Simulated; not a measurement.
# PaPtGe (BaPtSb type): from the first guess to the electronic structure, part 2 of 3

Task: find the zero-pressure cell of PaPtGe (BaPtSb type) and describe its electrons. This structure was made by substitution into a known type, so it needn't be the compound's stable form.

DFT PBEsol, scalar-relativistic, plane waves, PAW. The steps go on from the part before.

### 4 Stepping to 20.342 Å³/atom, shape and atoms relaxed (PBEsol, 6×6×4 mesh)

input.yaml reads:

```yaml
crystal:
  lattice:
    - [4.3014250668, 0.0, 0.0]
    - [-2.1507125334, 3.7251433803, 0.0]
    - [0.0, 0.0, 3.8086145482]
  atoms:
    - { symbol: Pa, position: [0.0, 0.0, 0.0], spin: 0.05 }
    - { symbol: Pt, position: [0.6666666667, 0.3333333333, 0.5] }
    - { symbol: Ge, position: [0.3333333333, 0.6666666667, 0.5] }
basis:
  ecutwfc: 420
  ecutrho_ratio: 4
kpoints:
  mp_grid: { grid: [6, 6, 4] }
hamiltonian:
  xc: pbesol
scf:
  occupations: { method: gaussian, width: 0.05 }
output:
  forces: true
  stress: true
  eigenvalues: true
  populations: true
magnetization:
  spin_polarized: true
relax:
  f_tol: 0.04
  max_steps: 40
  cell: { stress_tol: 0.4, fix: [volume] }
```

Output:

```text
Warning: where an SCF of this run starts from atoms to list the orders of its open shells, Pa (site 0, from 0) starts with 1.24 μB on its 5f shell, in the place of the 0.05 μB that the deck gives it: an open f shell starts with all that it can hold by Hund's first rule. To start from spheres of the given moment, type scf.initial_density.shell_occupations: []
Warning: RAYON_NUM_THREADS=4 ignored (pool sized by the plan → 4); use --threads N
Pa: projections on atomic orbitals take those of the free atom [Xe 4f14 5d10] 5f2 6s2 6p6 6d1 7s2, of charge +0.00 (hamiltonian.pseudopotentials.projection_atoms); the dataset's partial waves leave at most 6.5e-5 of an orbital's norm unspanned inside its sphere
band count auto-derived: 32 (N_el = 45.0; filled up to band 23; 28 by the electrons, moments and atoms)
Engine: dft, x86_64-unknown-linux-gnu
Pseudopotentials: kind: paw
Pseudopotential: Pa, paw, valence charge 13, recommended cutoff 420 eV (normal), Pa.paw
Pseudopotential: Pt, paw, valence charge 18, recommended cutoff 420 eV (normal), Pt.paw
Pseudopotential: Ge, paw, valence charge 14, recommended cutoff 420 eV (normal), Ge.paw
Functional definition: PBEsol
  exchange = pbesol_x
  correlation = pbesol_c
Crystal: 3 atoms, lattice volume = 61.027 Å³
Basis set: ecut = 420 eV, 1195 PW (Γ), exchange–correlation on 60×60×54 points (8 copies of the dense FFT grid, shifted against one another)
Bands: 32, of which v1, the nominal top of the filled ones, is band 23 counted from 1 (22 counted from 0)
Symmetry: 12 space group operations
Space group: P-6m2 (ITA 187), of the structure as read, at distance tolerance 3.9e-5 Å
Magnetic group: BNS 187.209 (UNI 1439), of the structure as read, at distance tolerance 3.9e-5 Å
k-points: 21 of 144 (time reversal used)
Non-local potential: Pa, projectors of the file, l = 0: 3, l = 1: 2, l = 2: 2, l = 3: 3
Non-local potential: Pt, projectors of the file, l = 0: 3, l = 1: 2, l = 2: 2, l = 3: 1
Non-local potential: Ge, projectors of the file, l = 0: 2, l = 1: 2, l = 2: 3, l = 3: 1
PAW form: soft (Blöchl's): semilocal exchange-correlation on the pseudo side does not see the compensation charge
PAW frozen core: Pa, regenerated for the run's functional, and the local potential with it (the file was generated under x = pbe(κ = 0.804, μ = 0.2195149727645171), c = pbe(β = 0.06672455060314922))
PAW frozen core: Pt, regenerated for the run's functional, and the local potential with it (the file was generated under x = pbe(κ = 0.804, μ = 0.2195149727645171), c = pbe(β = 0.06672455060314922))
PAW frozen core: Ge, regenerated for the run's functional, and the local potential with it (the file was generated under x = pbe(κ = 0.804, μ = 0.2195149727645171), c = pbe(β = 0.06672455060314922))
PAW one-centre angular grid: Pa, 590 points (default); XC on 64 Gauss nodes
PAW one-centre angular grid: Pt, 590 points (default); XC on 64 Gauss nodes
PAW one-centre angular grid: Ge, 590 points (default); XC on 64 Gauss nodes
Initial density: superposition of atomic densities (chi_scale 0.1, normalization cell, long waves kept (reshape's long-wave potential 0.00 eV rms))
Starting moments: Σ|m| = 0.05 μB on 1 of 3 sites
Initial wavefunctions: pseudopotential atomic-orbital guess
Functional: x = pbesol(κ = 0.804, μ = 0.12345679012345678), c = pbesol(β = 0.046)
SCF iter   1: F=—  HF=-30109.555320 eV  |F-HF|=—  |Δ(HF+E_count)|=         —  Δρ=7.36e-2 (↑7.36e-2 ↓7.09e-2)  dr2=1.51e1  dr2_m=7.12e-1  M=0.120 μB ∫|m|=0.217 μB  β_m=0.30  ethr=3.10e-3  ⟨swp⟩=5.2  Hψ=4730  notcnv=0
Mixer restart at iter 1: flushing history
preconditioner: auto → Resta (q_TF=auto, 2.593 Å⁻¹)  ε∞=5.5  [insulator: Δε(μ)=0.067 eV  Ē_g=13.307 eV  σ=0.050 eV  W_gap=0.53  n_scr=20 (ndim 8)  ℏωp=28.1 eV  f_vac=0.000  D(μ)=2.14/eV (n_scr^D=20)  ε∞_Penn≈5.5]
spin=Collinear: Resta preconditioning applied to the charge; magnetization (m = ρ↑ − ρ↓) channel mixes plain (no charge-response kernel on spin).
SCF iter   2: F=—  HF=-30107.039401 eV  |F-HF|=—  |Δ(HF+E_count)|=    2.52e0  Δρ=3.42e-2 (↑3.42e-2 ↓2.59e-2)  dr2=8.18e-1  dr2_m=3.25e-1  M=0.164 μB ∫|m|=0.211 μB  β_m=0.35  ethr=3.10e-3  ⟨swp⟩=2.0  Hψ=2882  notcnv=0  defer=97
preconditioner: auto → Kerker (q_TF=auto, 2.593 Å⁻¹)  [metal: Δε(μ)=0.013 eV  Ē_g=13.345 eV  σ=0.050 eV  W_gap=0.15  n_scr=20 (ndim 8)  ℏωp=28.1 eV  f_vac=0.000  D(μ)=4.10/eV (n_scr^D=46)]
spin=Collinear: Kerker preconditioning applied to the charge; magnetization (m = ρ↑ − ρ↓) channel mixes plain (no charge-response kernel on spin).
SCF iter   3: F=—  HF=-30106.864251 eV  |F-HF|=—  |Δ(HF+E_count)|=   1.75e-1  Δρ=2.06e-2 (↑2.06e-2 ↓1.33e-2)  dr2=1.79e-1  dr2_m=1.22e-1  M=0.124 μB ∫|m|=0.156 μB  β_m=0.68  ethr=1.82e-3  ⟨swp⟩=2.0  Hψ=2185  notcnv=0  defer=94
SCF iter   4: F=—  HF=-30106.823608 eV  |F-HF|=—  |Δ(HF+E_count)|=   4.06e-2  Δρ=2.20e-3 (↑2.20e-3 ↓1.77e-3)  dr2=1.82e-2  dr2_m=1.35e-4  M=0.025 μB ∫|m|=0.036 μB  β_m=0.62  ethr=3.97e-4  ⟨swp⟩=2.3  Hψ=2359  notcnv=0  defer=95
SCF iter   5: F=—  HF=-30106.819551 eV  |F-HF|=—  |Δ(HF+E_count)|=   4.06e-3  Δρ=1.13e-3 (↑1.13e-3 ↓8.89e-4)  dr2=2.73e-3  dr2_m=4.20e-5  M=0.015 μB ∫|m|=0.021 μB  β_m=0.81  ethr=4.05e-5  ⟨swp⟩=2.2  Hψ=1922  notcnv=0  defer=99
SCF iter   6: F=—  HF=-30106.823073 eV  |F-HF|=—  |Δ(HF+E_count)|=   3.52e-3  Δρ=8.73e-4 (↑5.97e-4 ↓8.73e-4)  dr2=1.84e-3  dr2_m=2.05e-5  M=0.007 μB ∫|m|=0.009 μB  β_m=0.91  ethr=6.08e-6  ⟨swp⟩=3.0  Hψ=2429  notcnv=0  defer=99
SCF iter   7: F=—  HF=-30106.824890 eV  |F-HF|=—  |Δ(HF+E_count)|=   1.82e-3  Δρ=5.09e-4 (↑4.34e-4 ↓5.09e-4)  dr2=8.94e-4  dr2_m=1.94e-6  M=0.004 μB ∫|m|=0.005 μB  β_m=0.95  ethr=4.08e-6  ⟨swp⟩=2.0  Hψ=2422  notcnv=0  defer=99
SCF iter   8: F=—  HF=-30106.825420 eV  |F-HF|=—  |Δ(HF+E_count)|=   5.30e-4  Δρ=1.16e-4 (↑7.63e-5 ↓1.16e-4)  dr2=7.78e-6  dr2_m=3.30e-6  M=0.001 μB ∫|m|=0.002 μB  β_m=0.98  ethr=1.99e-6  ⟨swp⟩=2.0  Hψ=2429  notcnv=0  defer=99
SCF iter   9: F=—  HF=-30106.825413 eV  |F-HF|=—  |Δ(HF+E_count)|=   7.54e-6  Δρ=3.53e-5 (↑3.53e-5 ↓2.31e-5)  dr2=2.80e-6  dr2_m=4.80e-8  M=0.000 μB ∫|m|=0.001 μB  β_m=0.99  ethr=1.73e-8  ⟨swp⟩=2.0  Hψ=2190  notcnv=0  defer=99
SCF iter  10: F=—  HF=-30106.825418 eV  |F-HF|=—  |Δ(HF+E_count)|=   4.92e-6  Δρ=1.30e-5 (↑1.30e-5 ↓6.36e-6)  dr2=2.37e-7  dr2_m=3.03e-8  M=0.000 μB ∫|m|=0.000 μB  β_m=0.99  ethr=6.23e-9  ⟨swp⟩=2.0  Hψ=2134  notcnv=0  defer=99
SCF iter  11: F=—  HF=-30106.825418 eV  |F-HF|=—  |Δ(HF+E_count)|=   1.82e-7  Δρ=2.76e-6 (↑2.76e-6 ↓2.67e-6)  dr2=3.46e-9  dr2_m=3.43e-9  M=0.000 μB ∫|m|=0.000 μB  β_m=1.00  ethr=5.26e-10  ⟨swp⟩=2.0  Hψ=2134  notcnv=0  defer=99
iter 12 did not close the SCF: its close was put off for a magnetic moment that had not settled (scf_convergence_deferred on its scf_iter line)
SCF iter  12: F=-30106.825418 eV  HF=-30106.825418 eV  |F-HF|=9.32e-9  |Δ(HF+E_count)|=   3.84e-9  Δρ=1.94e-6 (↑1.33e-6 ↓1.94e-6)  dr2=1.09e-8  dr2_m=1.18e-10  M=0.000 μB ∫|m|=0.000 μB  β_m=1.00  ethr=7.68e-12  ⟨swp⟩=7.4  Hψ=5050  notcnv=0
SCF iter  13: F=-30106.825418 eV  HF=-30106.825418 eV  |F-HF|=6.44e-10  |Δ(HF+E_count)|=  7.89e-10  Δρ=4.84e-7 (↑3.76e-7 ↓4.84e-7)  dr2=6.77e-10  dr2_m=3.35e-12  M=0.000 μB ∫|m|=0.000 μB  ethr=7.68e-12  ⟨swp⟩=1.0  Hψ=3560  notcnv=0
WARN: the starting moments were not kept: the SCF closed with an absolute magnetisation of 6.7e-6 μB, where they sum to 0.05 μB in size (1 site). That is at most 0.1 of that sum. Measured as dr2_m measures the in/out step, that magnetisation stands 1.0e-11 eV from none, at or under the dr2_threshold of 1.0e-7 eV: it is no larger than a step whose dr2_m would equal this threshold. The system may hold no moment; this SCF shows only that its start led to no more than that. To try another start: raise the starting moments (crystal.atoms[].spin, magnetization.per_species, magnetization.initial_magnetization, or on a non-collinear deck that types none of these the spinor_matrix: blocks that start its atoms; where the total moment is fixed, keep their sum and leave initial_magnetization as it is; typed ones take the place of any that the run laid by itself, positive ones on a crystal's lanthanoids without a Hubbard term where scf.initial_density.shell_occupations: [] is typed) or, if the notice of its spin-set hold's release reads "site moments contracting" or "site moments show no strong build", lengthen the hold (scf.mixing.spin_hold: { on: { confirm: 4 } }). Each may lead to a state that holds a moment. A second SCF, from the converged charge density, with the starting moments and any scf.initial_density.shell_occupations laid on it anew, would have followed, and was not run: the deck does not ask for one (magnetization.retry_lost_moments is false, the default). To let it run, set magnetization.retry_lost_moments: true and run the deck again, where that key's refused combinations let it; where memory then withholds it, that run's warning says so.
SCF 1 converged in 13 iterations: F = -30106.825418 eV  dr2 = 6.77e-10
relax step   1: F+E_penalty+E_count = -30106.82541787 eV  Δ(F+E_penalty+E_count) = +0.000e0 eV  max|allowed force component| = 3.577e-16 eV/Å  Δτ_max = 0.0000 Å  P = -5.245 GPa  Ω = 61.027 Å³  fix = [volume]  reactions: volume -5.245 GPa  (13 SCF iters, dr2 threshold 1.00e-7 eV, accepted)
[... 16 lines left out ...]
relax step   2: F+E_penalty+E_count = -30106.83139413 eV  Δ(F+E_penalty+E_count) = -5.976e-3 eV  max|allowed force component| = 1.419e-16 eV/Å  Δτ_max = 0.0000 Å  P = -6.042 GPa  Ω = 61.027 Å³  energy of the carried Pulay correction = -1.862e-5 eV  fix = [volume]  reactions: volume -6.042 GPa  (8 SCF iters, dr2 threshold 3.00e-7 eV, accepted)
[... 12 lines left out ...]
relax step   3: F+E_penalty+E_count = -30106.83142757 eV  Δ(F+E_penalty+E_count) = -3.344e-5 eV  max|allowed force component| = 9.869e-17 eV/Å  Δτ_max = 0.0000 Å  P = -6.044 GPa  Ω = 61.027 Å³  fix = [volume]  reactions: volume -6.044 GPa  stress off target by 2.72e-1 GPa on what of the cell is left free  SCF on the basis re-selected at this cell (its energy is not comparable with the rows above)  (6 SCF iters)
basis re-selected at this cell: Δ(F+E_penalty+E_count) = -3.344e-5 eV, ΔP = -0.002 GPa vs the last step (what re-selecting the basis moved, of the pressure what is left beyond the Pulay correction that the steps carried, after the strain that the cell walked since its last selection, with what the two solves' SCF thresholds leave and, on support functions, any second-order correction that the steps lacked; it is no measure of the basis error at this ecutwfc). This SCF's stress stands 2.72e-1 GPa from its target on what of the cell is left free (relax.cell.stress_tol is 4.00e-1 GPa) and its largest allowed force component is 9.87e-17 eV/Å (relax.f_tol is 4.00e-2 eV/Å): within both
SCF converged after 6 iterations
Magnetization: 0.0000 μB (22.5000 up, 22.5000 down)
Absolute magnetization: 0.0000 μB (∫|ρ↑−ρ↓|, with the PAW one-centre terms)
Spin contamination: 0.0000 ħ² per cell (⟨S²⟩ above its minimum at these occupations)
Per-site moments (μB) at R_I (Å): [(2.2767473926845575e-7, 1.2899524019336064), (-1.0498292653011552e-8, 1.0326136303618254), (-4.545708264856195e-9, 1.0326136303618254)]
Free energy (F): -30106.831428 eV
Harris-Foulkes:  -30106.831428 eV  (|F-HF|=1.60e-10)
Internal energy: -30106.826905 eV  (E = F + TS)
E sigma→0 (E₀):  -30106.829166 eV
Entropy (-TS):   -0.004523 eV (-1.508 meV/atom)
Fermi energy:    17.425953 eV
--- Per-component energies (eV) ---
  E_band       = -247.989250
  E_kinetic    = 997.278776
  E_local      = -4593.803174  (includes V_loc(G=0)·N_el)
  E_nonlocal   = 813.765743
  E_hartree    = 1895.623849
  E_xc         = -570.287067
  E_vxc        = -547.104926  (∫ρ·V_xc dr)
  E_paw        = -23577.070929  (= ΣΔE_a)
  E_vpaw       = -709.373555  (= ΣTr[D̂ρ^β])
  E_aug_tail   = 0.000472  (compensation charges beyond the density's cutoff)
  E_ewald      = -5073.697255
  E_core_change = 1.362680  (= ΣΔE_core)
  E_smearing   = -0.004523  (= −TS)
  E_closure    = 0.000000  (closes the sum)
  Σ components = -30106.831428   (vs F -30106.831428, Δ=0.00e0)
--- Forces (eV/Å), atoms counted from 1 ---
  atom   1  Pa    -0.00000000     0.00000000     0.00000000
  atom   2  Pt     0.00000000     0.00000000     0.00000000
  atom   3  Ge     0.00000000    -0.00000000     0.00000000
  max |Σ_I F_I| component: 3.70e-17 eV/Å
--- Stress (GPa, compression-positive) ---
       -6.179945       0.000000       0.000000
        0.000000      -6.179945       0.000000
        0.000000       0.000000      -5.771807
  P = ⅓ Tr σ = -6.0439 GPa (-60.439 kbar)
--- Band table (eV; the first three rows and the last of 42) ---
  k-point 0 ↑: bands = ["-81.6560", "-35.8947", "-35.8947", "-35.7091", "-24.8999", "-6.7807", "-6.7807", "-6.7461", "-6.7459", "-6.7459", "-1.2601", "-1.2601", "-1.0659", "6.5282", "12.1528", "12.1528", "12.5038", "13.6262", "13.6262", "15.9994", "16.5063", "16.5063", "17.1400", "18.1034", "18.1034", "18.3104", "18.3104", "18.3163", "18.3403", "20.1527", "20.3225", "21.1739"]
[... 3 lines left out ...]
--- Relaxed structure (2 steps of the walk, 2 accepted, 1 SCFs on fresh bases) ---
  F+E_penalty+E_count = -30106.83142757 eV   max|allowed force component| = 9.869e-17 eV/Å   (the final SCF, on the basis selected at the relaxed cell)
  cell:  # Å, volume = 61.0270 Å³
    - [4.335852781514738, 0.0, 0.0]
    - [-2.167926390757369, 3.7549586558611834, 0.0]
    - [0.0, 0.0, 3.7483720390313637]
  atoms:
    - { symbol: Pa, position: [8.011566030130524e-34, 1.5625138906419293e-33, 0.0] }
    - { symbol: Pt, position: [0.6666666666666666, 0.3333333333333333, 0.5] }
    - { symbol: Ge, position: [0.3333333333333333, 0.6666666666666666, 0.5] }
--- Löwdin populations: 3 sites ---
  site symbol       q [e]    m [muB]
     0     Pa     13.3058     0.0000
     1     Pt     17.4301    -0.0000
     2     Ge     14.1257    -0.0000
  spilling = 0.003075 (of n_electrons = 45.000000)
```

Run time: 26 s. Hardware: 4 threads of an x86-64 CPU, shared host; peak memory 0.52 GiB.

Step by step:

```
step  energy from step 1 (meV/atom)  largest force component (eV/Å)  pressure (GPa)  volume (Å³/atom)
   1                            0.0                           0.000           -5.25            20.342
   2                           -2.0                           0.000           -6.04            20.342
   3                           -2.0                           0.000           -6.04            20.342
```

Step 1 is the start. Step 3 repeats the geometry before it on a plane-wave basis chosen anew for the final cell, which leaves the energy as it was. The run keeps the 12 symmetry operations that it found, so it can't reach a distortion that breaks them.

In short: volume 20.342 Å³/atom, pressure -6.04 GPa, a metal on this mesh, no moment left.

### 5 Volume 19.463 Å³/atom, shape and atoms relaxed (PBEsol, 6×6×4 mesh)

Changes to input.yaml since step 4:

```diff
@@ -2,5 +2,5 @@
   lattice:
-    - [4.3014250668, 0.0, 0.0]
-    - [-2.1507125334, 3.7251433803, 0.0]
-    - [0.0, 0.0, 3.8086145482]
+    - [4.2724817018, 0.0, 0.0]
+    - [-2.1362408509, 3.700077691, 0.0]
+    - [0.0, 0.0, 3.6935873415]
   atoms:
```

Output (excerpt; [...] marks lines left out):

```text
Warning: where an SCF of this run starts from atoms to list the orders of its open shells, Pa (site 0, from 0) starts with 1.24 μB on its 5f shell, in the place of the 0.05 μB that the deck gives it: an open f shell starts with all that it can hold by Hund's first rule. To start from [...]
Warning: RAYON_NUM_THREADS=4 ignored (pool sized by the plan → 4); use --threads N
Pa: projections on atomic orbitals take those of the free atom [Xe 4f14 5d10] 5f2 6s2 6p6 6d1 7s2, of charge +0.00 (hamiltonian.pseudopotentials.projection_atoms); the dataset's partial waves leave at most 6.5e-5 of an orbital's norm unspanned inside its sphere
band count auto-derived: 32 (N_el = 45.0; filled up to band 23; 28 by the electrons, moments and atoms)
[...]
WARN: the starting moments were not kept: the SCF closed with an absolute magnetisation of 2.7e-6 μB, where they sum to 0.05 μB in size (1 site). That is at most 0.1 of that sum. Measured as dr2_m measures the in/out step, that magnetisation stands 1.7e-12 eV from none, at or under the [...]
--- Relaxed structure (3 steps of the walk, 3 accepted, 1 SCFs on fresh bases) ---
  F+E_penalty+E_count = -30106.88302234 eV   max|allowed force component| = 1.912e-16 eV/Å   (the final SCF, on the basis selected at the relaxed cell)
  cell:  # Å, volume = 58.3901 Å³
    - [4.312284046939612, 0.0, 0.0]
    - [-2.156142023469806, 3.7345475329840716, 0.0]
    - [0.0, 0.0, 3.6257184487714396]
  atoms:
    - { symbol: Pa, position: [1.8748616144111064e-33, 3.389102853349812e-33, 0.0] }
    - { symbol: Pt, position: [0.6666666666666667, 0.33333333333333337, 0.5] }
    - { symbol: Ge, position: [0.33333333333333337, 0.6666666666666667, 0.5] }
--- Löwdin populations: 3 sites ---
  site symbol       q [e]    m [muB]
     0     Pa     13.4029     0.0000
     1     Pt     17.3958    -0.0000
     2     Ge     14.0655     0.0000
  spilling = 0.003019 (of n_electrons = 45.000000)
```

It took 33 s on 4 threads of an x86-64 CPU, shared host; peak memory 0.51 GiB.

Relaxation path:

```
step  energy from step 1 (meV/atom)  largest force component (eV/Å)  pressure (GPa)  volume (Å³/atom)
   1                            0.0                           0.000            0.85            19.463
   2                           -1.9                           0.000            0.11            19.463
   3                           -2.1                           0.000           -0.26            19.463
   4                           -2.1                           0.000           -0.26            19.463
```

Step 1 is the start. Step 4 repeats the geometry before it on a plane-wave basis chosen anew for the final cell, which leaves the energy as it was. The run keeps the 12 symmetry operations that it found, so it can't reach a distortion that breaks them.

Result: volume 19.463 Å³/atom, pressure -0.26 GPa, a metal on this mesh, no moment left.

### 6 The same volume on a finer mesh, shape and atoms relaxed

input.yaml reads:

```yaml
crystal:
  lattice:
    - [4.3122840469, 0.0, 0.0]
    - [-2.1561420235, 3.734547533, 0.0]
    - [0.0, 0.0, 3.6257184488]
  atoms:
    - { symbol: Pa, position: [0.0, 0.0, 0.0], spin: 0.05 }
    - { symbol: Pt, position: [0.6666666667, 0.3333333333, 0.5] }
    - { symbol: Ge, position: [0.3333333333, 0.6666666667, 0.5] }
basis:
  ecutwfc: 420
  ecutrho_ratio: 4
kpoints:
  mp_grid: { grid: [8, 8, 8] }
hamiltonian:
  xc: pbesol
scf:
  occupations: { method: gaussian, width: 0.05 }
  lower_state_search: "off"
output:
  forces: true
  stress: true
  eigenvalues: true
  populations: true
magnetization:
  spin_polarized: true
relax:
  f_tol: 0.01
  max_steps: 40
  cell: { stress_tol: 0.1, fix: [volume] }
checkpoint:
  read: start.run
  write: ck
  compress: false
  write_wavefunctions: false
  write_every: 100000
```

start.run is the folder with the converged state of an earlier run on this cell.

Output (excerpt; [...] marks lines left out):

```text
Warning: RAYON_NUM_THREADS=4 ignored (pool sized by the plan → 4); use --threads N
Pa: projections on atomic orbitals take those of the free atom [Xe 4f14 5d10] 5f2 6s2 6p6 6d1 7s2, of charge +0.00 (hamiltonian.pseudopotentials.projection_atoms); the dataset's partial waves leave at most 6.5e-5 of an orbital's norm unspanned inside its sphere
band count auto-derived: 32 (N_el = 45.0; filled up to band 23; 28 by the electrons, moments and atoms)
[...]
[... 2 set-up lines as earlier in the session ...]
[...]
WARN: the starting moments were not kept: the SCF closed with an absolute magnetisation of 1.9e-7 μB, where they sum to 0.05 μB in size (1 site). That is at most 0.1 of that sum. Measured as dr2_m measures the in/out step, that magnetisation stands 3.6e-15 eV from none, at or under the [...]
    - [4.306653308243525, 2.8829819061466238e-11, -2.0865175548518532e-19]
    - [-2.15332665414673, 3.729671170216773, 1.0432587774380205e-19]
    - [-1.754319778113629e-19, -2.3999018992810794e-34, 3.6352055459897366]
  atoms:
    - { symbol: Pa, position: [1.002349003052687e-34, 8.881609671221977e-35, -1.6230675448974537e-35] }
    - { symbol: Pt, position: [0.6666666666666666, 0.3333333333333333, 0.5] }
    - { symbol: Ge, position: [0.33333333333333337, 0.6666666666666666, 0.5] }
--- Löwdin populations: 3 sites ---
  site symbol       q [e]    m [muB]
     0     Pa     13.4046     0.0000
     1     Pt     17.3929     0.0000
     2     Ge     14.0662     0.0000
  spilling = 0.003028 (of n_electrons = 45.000000)
```

Wall time 40 s (4 threads of an x86-64 CPU, shared host); peak memory 0.6 GiB.

Step by step:

```
step  energy from step 1 (meV/atom)  largest force component (eV/Å)  pressure (GPa)  volume (Å³/atom)
   1                            0.0                           0.000           -0.12            19.463
   2                           -0.1                           0.000            0.03            19.463
   3                           -0.1                           0.000            0.03            19.463
```

Step 1 is the start. Step 3 repeats the geometry before it on a plane-wave basis chosen anew for the final cell, which leaves the energy as it was.

This gives: volume 19.463 Å³/atom, pressure 0.03 GPa, a metal on this mesh, no moment left.

(Part 2 of 3 ends here.)

Hardware used for the timed run behind this: 4 threads of Arm Neoverse V1. The machine was shared, and the program was a development build.
